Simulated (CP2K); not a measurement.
# GFN1-xTB run of CH4ClO2Si (SMILES [CH2][Si](O)(O)Cl)

What is the vertical electron affinity of CH4ClO2Si at GFN1-xTB? 

Program for the calculation: CP2K 2026.2.

1 further run of the same task is left out (set aside as unsound or not needed).

**1. Starting point**

CH4ClO2Si: 9 atoms, total charge 0, spin state doublet. SMILES: `[CH2][Si](O)(O)Cl`. The coordinates come from a GFN2-xTB relaxation. This is one conformer, not always the lowest.

Bond lengths: C1–Si2 1.845 Å, Si2–O3 1.615 Å, Si2–O4 1.627 Å, Si2–Cl5 2.054 Å, C1–H6 1.075 Å, C1–H7 1.074 Å, O3–H8 0.955 Å, O4–H9 0.953 Å. Some angles: C1–Si2–O3 107.5°, C1–Si2–O4 115.3°, C1–Si2–Cl5 109.3°, O3–Si2–O4 107.6°, O3–Si2–Cl5 109.9°, O4–Si2–Cl5 107.2°, Si2–C1–H6 122.6°, Si2–C1–H7 121.8°, Si2–O3–H8 121.4°, Si2–O4–H9 121.5°.

**2. Energy and gradient at GFN1-xTB**

File mol.inp:

```
&GLOBAL
    PROJECT mol
    RUN_TYPE ENERGY_FORCE
    PRINT_LEVEL MEDIUM
&END GLOBAL

&FORCE_EVAL
    METHOD Quickstep
    &DFT
        MULTIPLICITY 2
        UNRESTRICTED_KOHN_SHAM T
        &QS
            METHOD XTB
            EPS_DEFAULT 1.0E-10
            &XTB
                GFN_TYPE 1
                CHECK_ATOMIC_CHARGES F
            &END XTB
        &END QS
        &POISSON
            PERIODIC NONE
            POISSON_SOLVER ANALYTIC
        &END POISSON
        &SCF
            SCF_GUESS ATOMIC
            EPS_SCF 1.0E-07
            MAX_SCF 100
            &DIAGONALIZATION
                ALGORITHM STANDARD
            &END DIAGONALIZATION
            &MIXING
                METHOD BROYDEN_MIXING
                ALPHA 0.2
                NBUFFER 8
            &END MIXING
        &END SCF
        &PRINT
            &MOMENTS
                PERIODIC F
                REFERENCE COM
                MAX_MOMENT 1
            &END MOMENTS
            &MO ON
                ENERGIES T
                OCCUPATION_NUMBERS T
                NDIGITS 6
                &EACH
                    QS_SCF 0
                &END EACH
                ADD_LAST NUMERIC
            &END MO
            &HIRSHFELD OFF
            &END HIRSHFELD
        &END PRINT
    &END DFT
    &SUBSYS
        &CELL
            ABC 13.1 14.1 14.3
            PERIODIC NONE
        &END CELL
        &COORD
            C     -0.420050     0.786040    -1.258820
            Si     0.209430    -0.147410     0.202560
            O      0.320300    -1.700780    -0.224230
            O     -0.723820    -0.067580     1.532470
            Cl     2.063090     0.570070     0.718870
            H     -0.992750     1.690830    -1.164900
            H     -0.151360     0.513670    -2.262060
            H      0.501140    -2.381740     0.419790
            H     -0.805970     0.736900     2.036300
        &END COORD
        &TOPOLOGY
            &CENTER_COORDINATES
            &END CENTER_COORDINATES
        &END TOPOLOGY
    &END SUBSYS
    &PRINT
        &FORCES ON
        &END FORCES
    &END PRINT
&END FORCE_EVAL
```

Command:

```bash
OMP_NUM_THREADS=1 cp2k.psmp mol.inp > mol.out
```

Standard output:

```text
CP2K| version string:                                       CP2K version 2026.2
[...]
 GLOBAL| Method name                                                        CP2K
[...]
 GLOBAL| Run type                                                   ENERGY_FORCE
[...]
                             - Atoms:                                          9
[...]
                             - Spherical basis functions:                     38
[...]
 Number of electrons:                                                         16
[...]
     1 NoMix/Diag. 0.20E+00    0.0     0.40246350       -19.7348466437 -1.97E+01
[...]
    43 Broy./Diag. 0.20E+00    0.0     0.00000010       -19.9059747379 -6.54E-08
  *** SCF run converged in    43 steps ***
[...]
 TB_DIPOLE| Moment [Debye]         -0.63360117       0.53121179       0.83275162
 TB_DIPOLE| Derivative [a.u.]       0.00000000       0.00000000       0.00000000
[...]
 ENERGY| Total FORCE_EVAL ( QS ) energy [hartree]            -19.905974805180051
 FORCES| Atomic forces [hartree/bohr]
 FORCES|   Atom     x               y               z               |f|
 FORCES|      1  1.95709580E-03 -5.85893657E-03  9.66624461E-03   1.14714274E-02
 FORCES|      2  3.19320532E-03 -7.52302319E-04 -5.23703271E-03   6.17972739E-03
 FORCES|      3  2.27655926E-03 -4.76499588E-03  6.80025547E-03   8.60995832E-03
 FORCES|      4 -5.88986686E-04  1.23741568E-02  1.45395649E-03   1.24731973E-02
 FORCES|      5  3.33217723E-03  2.21378327E-03 -3.76405104E-04   4.01819888E-03
 FORCES|      6 -2.57255731E-03  4.81663029E-03 -4.27520611E-03   6.93508224E-03
 FORCES|      7 -9.78533482E-04  2.28102171E-03 -7.10334569E-03   7.52450051E-03
 FORCES|      8 -5.24565013E-04 -6.52491841E-03 -7.27880052E-03   9.78931385E-03
 FORCES|      9 -6.09439511E-03 -3.78443892E-03  6.35033357E-03   9.58072890E-03
 FORCES| Sum     2.25514052E-17  5.98479599E-17 -1.73472348E-17
 FORCES| Total atomic force                                       6.62666638E-17
[...]
```

It took 0.66 s on 1 thread of Arm Neoverse N1, shared host; peak memory 0.15 GiB.

**3. The singlet anion**

File job.inp:

```
&FORCE_EVAL
    METHOD QS
    &DFT
        CHARGE -1
        &QS
            METHOD XTB
            EPS_DEFAULT 1.0E-10
            &XTB
                GFN_TYPE 1
                CHECK_ATOMIC_CHARGES F
            &END XTB
        &END QS
        # no periodic images
        &POISSON
            PERIODIC NONE
            POISSON_SOLVER ANALYTIC
        &END POISSON
        # SCF settings
        &SCF
            SCF_GUESS ATOMIC
            EPS_SCF 1.0E-07
            MAX_SCF 100
            &DIAGONALIZATION
                ALGORITHM STANDARD
            &END DIAGONALIZATION
            &MIXING
                METHOD BROYDEN_MIXING
                ALPHA 0.3
                NBUFFER 8
            &END MIXING
        &END SCF
        &PRINT
            &MOMENTS
                PERIODIC F
                REFERENCE COM
                MAX_MOMENT 1
            &END MOMENTS
            &MO ON
                ENERGIES T
                OCCUPATION_NUMBERS T
                NDIGITS 6
                &EACH
                    QS_SCF 0
                &END EACH
                ADD_LAST NUMERIC
            &END MO
            &HIRSHFELD OFF
            &END HIRSHFELD
        &END PRINT
    &END DFT
    &SUBSYS
        &CELL
            ABC 13.1 14.1 14.3
            PERIODIC NONE
        &END CELL
        &COORD
            C     -0.420050     0.786040    -1.258820
            Si     0.209430    -0.147410     0.202560
            O      0.320300    -1.700780    -0.224230
            O     -0.723820    -0.067580     1.532470
            Cl     2.063090     0.570070     0.718870
            H     -0.992750     1.690830    -1.164900
            H     -0.151360     0.513670    -2.262060
            H      0.501140    -2.381740     0.419790
            H     -0.805970     0.736900     2.036300
        &END COORD
        &TOPOLOGY
            &CENTER_COORDINATES
            &END CENTER_COORDINATES
        &END TOPOLOGY
    &END SUBSYS
    &PRINT
        &FORCES ON
        &END FORCES
    &END PRINT
&END FORCE_EVAL
&GLOBAL
    PROJECT_NAME job
    RUN_TYPE ENERGY_FORCE
    PRINT_LEVEL MEDIUM
&END GLOBAL
```

Command:

```bash
OMP_NUM_THREADS=1 cp2k.psmp -i job.inp -o job.out
```

Standard output:

```text
CP2K| version string:                                       CP2K version 2026.2
[...]
 GLOBAL| Method name                                                        CP2K
[...]
 GLOBAL| Run type                                                   ENERGY_FORCE
[...]
                             - Atoms:                                          9
[...]
                             - Spherical basis functions:                     38
[...]
 Number of electrons:                                                         32
[...]
     1 NoMix/Diag. 0.30E+00    0.0     0.56511364       -19.9584376985 -2.00E+01
[...]
    60 Broy./Diag. 0.30E+00    0.0     0.00000002       -20.1348641431  4.44E-08
  *** SCF run converged in    60 steps ***
[...]
 TB_DIPOLE| Moment [Debye]          1.45780064      -1.53932101       4.35095904
 TB_DIPOLE| Derivative [a.u.]       0.00000000       0.00000000       0.00000000
[...]
 ENERGY| Total FORCE_EVAL ( QS ) energy [hartree]            -20.134864162440930
 FORCES| Atomic forces [hartree/bohr]
 FORCES|   Atom     x               y               z               |f|
 FORCES|      1  7.44093732E-03 -2.28584499E-02  3.54611276E-02   4.28411933E-02
 FORCES|      2 -4.55022965E-02  3.28581826E-02 -7.16925838E-02   9.10491390E-02
 FORCES|      3  9.64373092E-03 -2.71291597E-02  1.15005009E-02   3.10041025E-02
 FORCES|      4 -4.13416257E-03  9.00871195E-03  2.40611297E-02   2.60228007E-02
 FORCES|      5  3.76160599E-02  5.80587243E-03  1.91179902E-02   4.25931176E-02
 FORCES|      6 -3.54247290E-03  7.48914699E-03 -3.49671103E-03   8.99240929E-03
 FORCES|      7  8.18702015E-04  2.01183937E-03 -8.81731887E-03   9.08090760E-03
 FORCES|      8  8.62707648E-04 -2.60896441E-03 -7.24966744E-03   7.75297605E-03
 FORCES|      9 -3.20320592E-03 -4.57717931E-03  1.11553275E-03   5.69697393E-03
 FORCES| Sum     6.50521303E-17 -3.46944695E-17  5.70290343E-17
 FORCES| Total atomic force                                       9.32083506E-17
[...]
```

It took 0.64 s on 1 thread of Arm Neoverse N1, shared host; peak memory 0.15 GiB.

**4. Results**

At GFN1-xTB:

| quantity | value |
| --- | --- |
| doublet CH4ClO2Si: total energy | -19.90597 Eh |
| doublet CH4ClO2Si: dipole moment (from atomic charges alone) | 1.17 D |
| doublet CH4ClO2Si: HOMO energy (highest over α and β) | -9.88 eV |
| doublet CH4ClO2Si: dispersion energy | -8.43 kJ/mol |
| doublet CH4ClO2Si: largest force on an atom | 0.641 eV/Å |
| singlet anion: total energy | -20.13486 Eh |
| singlet anion: HOMO energy | -2.69 eV |
| singlet anion: dispersion energy | -8.43 kJ/mol |
| singlet anion: largest force on an atom | 4.682 eV/Å |
| vertical electron affinity (to the singlet anion) | 6.228 eV |

What this shows: At fixed nuclei the extra electron is bound by 6.23 eV (144 kcal/mol). The largest force (doublet CH4ClO2Si) is 0.64 eV/Å: the shape isn't a stationary point for this species at this level. A minimal valence basis can't be trusted even for the sign of an electron affinity. xTB total energies overstate such differences by several eV unless an empirical shift is taken off; none is applied here. The dipole (doublet CH4ClO2Si) comes from point charges on the atoms alone, without atomic dipoles, so it is partial.
